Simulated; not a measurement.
# Si31S: the cost of one run

Program: an electronic-structure code. Level of theory: DFT r2SCAN, scalar-relativistic, plane waves, PAW. These are calculated values, not measurements.

7 further runs of the same task are left out: 7 set aside as unsound or not needed.

## 1. The structure to begin with

Symmetry: Fd-3m, No. 227, cubic system. The conventional cell has a = 5.444 Å, b = 5.444 Å, c = 5.444 Å, α = 90.00°, β = 90.00°, γ = 90.00°. Si (site symmetry -43m) has 4 Si at 2.36 Å as nearest neighbours.

Structure file:

```xyz
2
Lattice="0.0000 2.7219 2.7219 2.7219 0.0000 2.7219 2.7219 2.7219 0.0000" Properties=species:S:1:pos:R:3 pbc="T T T"
Si    4.0828    4.0828    4.0828
Si    2.7219    2.7219    2.7219
```

It goes back to an entry of the Materials Project.

This cell was relaxed beforehand with the same method: volume 20.16 Å³/atom, gap on the mesh 0.81 eV.

The host's static dielectric tensor, from an earlier linear-response run, has a mean of 11.71.

The perfect supercell (rows 1 -3 1; 1 1 -3; 1 1 1 in vectors of this cell) was computed beforehand with the same settings: E(σ→0) = -20450.0733 eV for 32 atoms, gap 1.61 eV on its own mesh.

## 2. The defect cell

The atom at (0.000, 0.000, 0.750) of the supercell is replaced. A small random displacement (spread 0.06 Å) lets the symmetry of the site break.

## 3. Charge state 0

The input, input.yaml:

```yaml
crystal:
  lattice:
    - [-5.44370238, 5.44370238, -5.44370238]
    - [-5.44370238, -5.44370238, 5.44370238]
    - [5.44370238, 5.44370238, 5.44370238]
  atoms:
    - { symbol: S, position: [-0.0007081034, -0.0109956277, 0.7458978856] }
    - { symbol: Si, position: [0.75, 0.25, 0.75] }
    - { symbol: Si, position: [0.75, 0.0, 0.0] }
    - { symbol: Si, position: [0.5, 0.5, 0.75] }
    - { symbol: Si, position: [0.5, 0.25, 0.0] }
    - { symbol: Si, position: [0.5, 0.0, 0.25] }
    - { symbol: Si, position: [0.25, 0.75, 0.75] }
    - { symbol: Si, position: [0.25, 0.5, 0.0] }
    - { symbol: Si, position: [0.25, 0.25, 0.25] }
    - { symbol: Si, position: [0.25, 0.0, 0.5] }
    - { symbol: Si, position: [0.0, 0.75, 0.0] }
    - { symbol: Si, position: [0.0, 0.5, 0.25] }
    - { symbol: Si, position: [0.0, 0.25, 0.5] }
    - { symbol: Si, position: [0.75, 0.75, 0.25] }
    - { symbol: Si, position: [0.75, 0.5, 0.5] }
    - { symbol: Si, position: [0.5, 0.75, 0.5] }
    - { symbol: Si, position: [0.0145766635, 0.0128608456, 0.4981928696] }
    - { symbol: Si, position: [0.75, 0.25, 0.5] }
    - { symbol: Si, position: [0.7509884632, 0.0032507443, 0.7424942269] }
    - { symbol: Si, position: [0.5, 0.5, 0.5] }
    - { symbol: Si, position: [0.5, 0.25, 0.75] }
    - { symbol: Si, position: [0.5, 0.0, 0.0] }
    - { symbol: Si, position: [0.25, 0.75, 0.5] }
    - { symbol: Si, position: [0.25, 0.5, 0.75] }
    - { symbol: Si, position: [0.2387822978, 0.2376884165, -0.0042469522] }
    - { symbol: Si, position: [0.25, 0.0, 0.25] }
    - { symbol: Si, position: [0.0046955104, 0.755277732, 0.7540585616] }
    - { symbol: Si, position: [0.0, 0.5, 0.0] }
    - { symbol: Si, position: [0.0, 0.25, 0.25] }
    - { symbol: Si, position: [0.75, 0.75, 0.0] }
    - { symbol: Si, position: [0.75, 0.5, 0.25] }
    - { symbol: Si, position: [0.5, 0.75, 0.25] }
  host:
    lattice:
      - [0.0, 2.72185119, 2.72185119]
      - [2.72185119, 0.0, 2.72185119]
      - [2.72185119, 2.72185119, 0.0]
    atoms:
      - { symbol: Si, position: [0.75, 0.75, 0.75] }
      - { symbol: Si, position: [0.5, 0.5, 0.5] }
basis:
  ecutwfc: 500
  xc_grid: 3
kpoints:
  mp_grid: { grid: [2, 2, 2], shift: [0.5, 0.5, 0.5] }
hamiltonian:
  xc: r2scan
scf:
  occupations: { method: gaussian, width: 0.01 }
output:
  forces: true
  stress: false
  eigenvalues: true
  charged_corrections:
    defect_position: [0.0, 0.0, 0.75]
    epsilon: [[11.7104, 0.0, 0.0], [0.0, 11.7104, 0.0], [0.0, 0.0, 11.7104]]
  write_density: true
  write_potential: true
  elf: true
  volumetric_format: npy
relax:
  adjacent_minimum: "off"
  f_tol: 0.025
  max_steps: 45
```

The run is started by

```
$ dft run input.yaml --threads 8 --pin off --max-ram 20480MiB --backend cpu --events-out ev --progress --plain --runs-dir out
```

**Question.** How long does this run take on 8 threads of AMD EPYC (Zen 3), shared host, and how much memory does it need?

About 3.1 min, with a peak of 2.4 GiB.
